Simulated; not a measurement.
# CdSe3S: one candidate of a structure search, part 2 of 2

The task: take a trial cell of CdSe3S to zero force and stress.

DFT PBE, scalar-relativistic, plane waves, PAW.

### 4 Relaxation repeated from the relaxed cell

input.yaml reads:

```yaml
crystal:
  lattice:
    - [4.8991398262, 0.0, 0.0]
    - [0.0, 4.8991398262, 0.0]
    - [0.0, 0.0, 4.8991398262]
  atoms:
    - { symbol: Cd, position: [0.5, 0.5, 0.5] }
    - { symbol: Se, position: [0.0, 0.5, 0.0] }
    - { symbol: Se, position: [0.0, 0.0, 0.5] }
    - { symbol: Se, position: [0.5, 0.0, 0.0] }
    - { symbol: S, position: [0.0, 0.0, 0.0] }
basis:
  ecutwfc: 420
kpoints:
  mp_grid: { grid: [8, 8, 8] }
hamiltonian:
  xc: pbe
scf:
  occupations: { method: gaussian, width: 0.1 }
output:
  forces: true
  stress: true
  eigenvalues: true
  write_density: true
  write_potential: true
  elf: true
  volumetric_format: npy
relax:
  adjacent_minimum: "off"
  f_tol: 0.01
  max_steps: 80
  cell: { stress_tol: 0.05 }
```

On the command line:

```
> dft run input.yaml --threads 1 --pin off --max-ram 2560MiB --backend cpu --events-out ev --progress --plain --runs-dir out
```

Standard output (excerpt; [...] marks lines left out):

```text
Warning: RAYON_NUM_THREADS=1 ignored (pool sized by the plan → 1); use --threads N
[...]
Pseudopotentials: kind: paw
Pseudopotential: Cd, paw, valence charge 20, recommended cutoff 420 eV (normal), Cd.paw
Pseudopotential: Se, paw, valence charge 16, recommended cutoff 420 eV (normal), Se.paw
Pseudopotential: S, paw, valence charge 6, recommended cutoff 420 eV (normal), S.paw
Functional definition: PBE
[...]
Crystal: 5 atoms, lattice volume = 117.587 Å³
Basis set: ecut = 420 eV, 2325 PW (Γ), exchange–correlation on 72×72×72 points (8 copies of the dense FFT grid, shifted against one another)
Bands: 45, of which v1, the nominal top of the filled ones, is band 37 counted from 1 (36 counted from 0)
Symmetry: 48 space group operations
Space group: Pm-3m (ITA 221), of the structure as read, at distance tolerance 4.9e-5 Å
k-points: 35 of 512
[...]
  atom   3  Se     0.00000000     0.00000000     0.00000000
  atom   4  Se     0.00000000     0.00000000    -0.00000000
  atom   5  S      0.00000000    -0.00000000     0.00000000
[...]
--- Stress (GPa, compression-positive) ---
       -0.001431      -0.000000       0.000000
       -0.000000      -0.001431       0.000000
        0.000000       0.000000      -0.001431
  P = ⅓ Tr σ = -0.0014 GPa (-0.014 kbar)
--- Band table (eV; the first three rows and the last of 35) ---
[...]
--- Relaxed structure (1 steps of the walk, 1 accepted, 1 SCFs on fresh bases) ---
  F+E_penalty+E_count = -25561.76139107 eV   max|allowed force component| = 1.625e-29 eV/Å   (the final SCF, on the basis selected at the relaxed cell)
  cell:  # Å, volume = 117.5871 Å³
    - [4.8991398262, 0.0, 0.0]
    - [0.0, 4.8991398262, 0.0]
    - [0.0, 0.0, 4.8991398262]
  atoms:
    - { symbol: Cd, position: [0.5, 0.5, 0.5] }
    - { symbol: Se, position: [0.0, 0.5, 0.0] }
    - { symbol: Se, position: [0.0, 0.0, 0.5] }
    - { symbol: Se, position: [0.5, 0.0, 0.0] }
    - { symbol: S, position: [0.0, 0.0, 0.0] }
```

Wall time 22 s (1 thread of Intel Xeon Platinum 8259CL at 2.50GHz (Skylake/Cascade Lake), shared host); peak memory 0.54 GiB.

The steps of the relaxation:

```csv
step,energy from step 1 (eV/cell),largest force component (eV/Å),pressure (GPa),volume (Å³)
1,0.0000,0.0000,0.00,117.59
2,0.0000,0.0000,0.00,117.59
```

Step 1 is the start. Step 2 repeats the geometry before it on a plane-wave basis chosen anew for that cell, so its energy need not be comparable with the rows above.

|  | before | after | change |
| --- | --- | --- | --- |
| a (Å) | 4.899 | 4.899 | 0.0 % |
| b (Å) | 4.899 | 4.899 | 0.0 % |
| c (Å) | 4.899 | 4.899 | 0.0 % |
| volume (Å³/atom) | 23.52 | 23.52 | 0.0 % |
| shortest distance (Å) | 2.450 | 2.450 | 0.0 % |
| space group (0.01 Å) | Pm-3m | Pm-3m | same |

The run keeps the 48 symmetry operations of the start, so it could not have lowered the symmetry.

Density in a lattice plane of the grid's cell (edges 4.90 and 4.90 Å, at 0.000 of the third edge), which holds Se and S.

Ten even steps from '0' (0.03 e/Å³) to '9' (41.47 e/Å³):
```
000000000014541000000000
000000000001110000000000
000000000000000000000000
000000000000000000000000
000000000000000000000000
000000000000000000000000
000000000000000000000000
110000000000000000000001
641000000000000000000014
962000000000000000000026
641000000000000000000014
110000000000000000000001
000000000000000000000000
000000000000000000000000
000000000000000000000000
000000000000000000000000
000000000000000000000000
000000000001110000000000
000000000014541000000000
000000000027972000000000
```
Columns run along the first of these edges and rows up along the second, over one cell in 24 and 20 even steps from the bottom left corner. Atoms in the plane (fractional): Se at (0.00, 0.50), Se at (0.50, 0.00), S at (0.00, 0.00).

ELF in the same plane.

Values, 12 rows by 12 columns:
```
0.46 0.73 0.77 0.47 0.62 0.65 0.53 0.65 0.62 0.47 0.77 0.73
0.84 0.77 0.48 0.24 0.54 0.79 0.84 0.79 0.54 0.24 0.48 0.77
0.57 0.47 0.24 0.11 0.26 0.65 0.77 0.65 0.26 0.11 0.24 0.47
0.62 0.62 0.54 0.26 0.10 0.21 0.33 0.21 0.10 0.26 0.54 0.62
0.37 0.65 0.79 0.65 0.21 0.06 0.05 0.06 0.21 0.65 0.79 0.65
0.13 0.53 0.84 0.77 0.33 0.05 0.03 0.05 0.33 0.77 0.84 0.53
0.37 0.65 0.79 0.65 0.21 0.06 0.05 0.06 0.21 0.65 0.79 0.65
0.62 0.62 0.54 0.26 0.10 0.21 0.33 0.21 0.10 0.26 0.54 0.62
0.57 0.47 0.24 0.11 0.26 0.65 0.77 0.65 0.26 0.11 0.24 0.47
0.84 0.77 0.48 0.24 0.54 0.79 0.84 0.79 0.54 0.24 0.48 0.77
0.46 0.73 0.77 0.47 0.62 0.65 0.53 0.65 0.62 0.47 0.77 0.73
0.03 0.46 0.84 0.57 0.62 0.37 0.13 0.37 0.62 0.57 0.84 0.46
```
Columns run along the first of these edges and rows up along the second, over one cell in 12 and 12 even steps from the bottom left corner. Atoms in the plane (fractional): Se at (0.00, 0.50), Se at (0.50, 0.00), S at (0.00, 0.00).

Both are smooth fields of the valence electrons: close to the nuclei they are not physical.

Maxima of ELF outside the ion cores: 0.85 in the shell around S, 0.8 Å from S; 0.85 beside Se, off the lines to its neighbours, 0.8 Å from Se.

### 5 Variant: occupations.method tetrahedron_uncorrected, accuracy medium, ecutwfc left out, width left out

input.yaml, as its differences from that of step 4:

```diff
@@ -11,4 +11,2 @@
     - { symbol: S, position: [0.0, 0.0, 0.0] }
-basis:
-  ecutwfc: 420
 kpoints:
@@ -18,11 +16,7 @@
 scf:
-  occupations: { method: gaussian, width: 0.1 }
+  occupations: { method: tetrahedron_uncorrected }
 output:
   forces: true
+  eigenvalues: true
   stress: true
-  eigenvalues: true
-  write_density: true
-  write_potential: true
-  elf: true
-  volumetric_format: npy
 relax:
@@ -32 +26,2 @@
   cell: { stress_tol: 0.05 }
+accuracy: medium
```

On the command line:

```
> dft run input.yaml --threads 1 --pin off --max-ram 2560MiB --backend cpu --events-out ev --progress --plain --runs-dir out
```

Standard output (excerpt; [...] marks lines left out):

```text
Warning: relax: with tetrahedron occupations the Hellmann–Feynman forces and the energy need not agree along the walk (scf.occupations.method in the input reference, under Limitations); prefer a smearing scheme for the relaxation and re-run the relaxed geometry with tetrahedron [...]
Warning: RAYON_NUM_THREADS=1 ignored (pool sized by the plan → 1); use --threads N
[...]
[... 5 set-up lines as earlier in the session ...]
[...]
Crystal: 5 atoms, lattice volume = 117.587 Å³
Basis set: ecut = 420 eV, 2325 PW (Γ), exchange–correlation on 72×72×72 points (8 copies of the dense FFT grid, shifted against one another)
Bands: 45, of which v1, the nominal top of the filled ones, is band 37 counted from 1 (36 counted from 0)
[... 1 set-up line as earlier in the session ...]
[...]
  atom   5  S      0.00000000     0.00000000     0.00000000
[...]
--- Stress (GPa, compression-positive) ---
        0.036145      -0.000000       0.000000
       -0.000000       0.036145      -0.000000
        0.000000      -0.000000       0.036145
  P = ⅓ Tr σ = 0.0361 GPa (0.361 kbar)
--- Band table (eV; the first three rows and the last of 35) ---
[...]
--- Relaxed structure (2 steps of the walk, 2 accepted, 1 SCFs on fresh bases) ---
  F+E_penalty+E_count = -25561.66075499 eV   max|allowed force component| = 2.015e-29 eV/Å   (the final SCF, on the basis selected at the relaxed cell)
  cell:  # Å, volume = 117.8954 Å³
    - [4.903418899084591, 4.81482486096809e-35, 2.407412430484045e-35]
    - [4.81482486096809e-35, 4.903418899084591, 8.024708101613482e-36]
    - [8.024708101613482e-36, 8.024708101613482e-36, 4.903418899084591]
  atoms:
    - { symbol: Cd, position: [0.5, 0.5, 0.5] }
    - { symbol: Se, position: [2.866470375620235e-37, 0.5, -1.6704779438076223e-52] }
    - { symbol: Se, position: [2.86647037562024e-37, 4.054967858369027e-38, 0.5] }
    - { symbol: Se, position: [0.5, -4.902752065444304e-38, -1.2796742748304653e-37] }
    - { symbol: S, position: [-1.2284873038372463e-37, -4.238921035375916e-39, -1.2796742748304647e-37] }
```

Wall time 28 s (1 thread of Intel Xeon Platinum 8259CL at 2.50GHz (Skylake/Cascade Lake), shared host); peak memory 0.53 GiB.

```csv
run,ending,energy change,pressure (GPa),gap (eV),force (eV/Å),cycles,time
step 4,converged,0,0.0,0.00,0.00,-,22 s
variant,converged,+18.6 meV/atom (σ→0),0.0,0.00,0.00,18,28 s
```

Changing the smearing moves the energy by +18.6 meV/atom (σ→0 values), and the final volume goes from 117.59 to 117.90 Å³.

### 6 Summary of results

This closing draws on all 2 parts. Changes of volume or cell count from the first structure of part 1.

```
                              quantity                                                                      value
symmetry at the end (tolerance 0.05 Å)                                                space group Pm-3m (No. 221)
                     conventional cell  a = 4.899 Å, b = 4.899 Å, c = 4.899 Å, α = 90.00°, β = 90.00°, γ = 90.00°
                                volume                                                              23.52 Å³/atom
              energy over the elements                                                              +0.40 eV/atom
                       gap on the mesh                                                               none (metal)
```

In words: The space group Pm-3m (No. 221) is kept, and the volume per atom shrinks by 10.6 % from the first guess. With a positive formation energy it can't be a ground state. No finished test with a distortion of lower symmetry is shown, so the end may be a saddle point. Spin polarisation is off in the runs that give these values; a magnetic solution could lie lower.
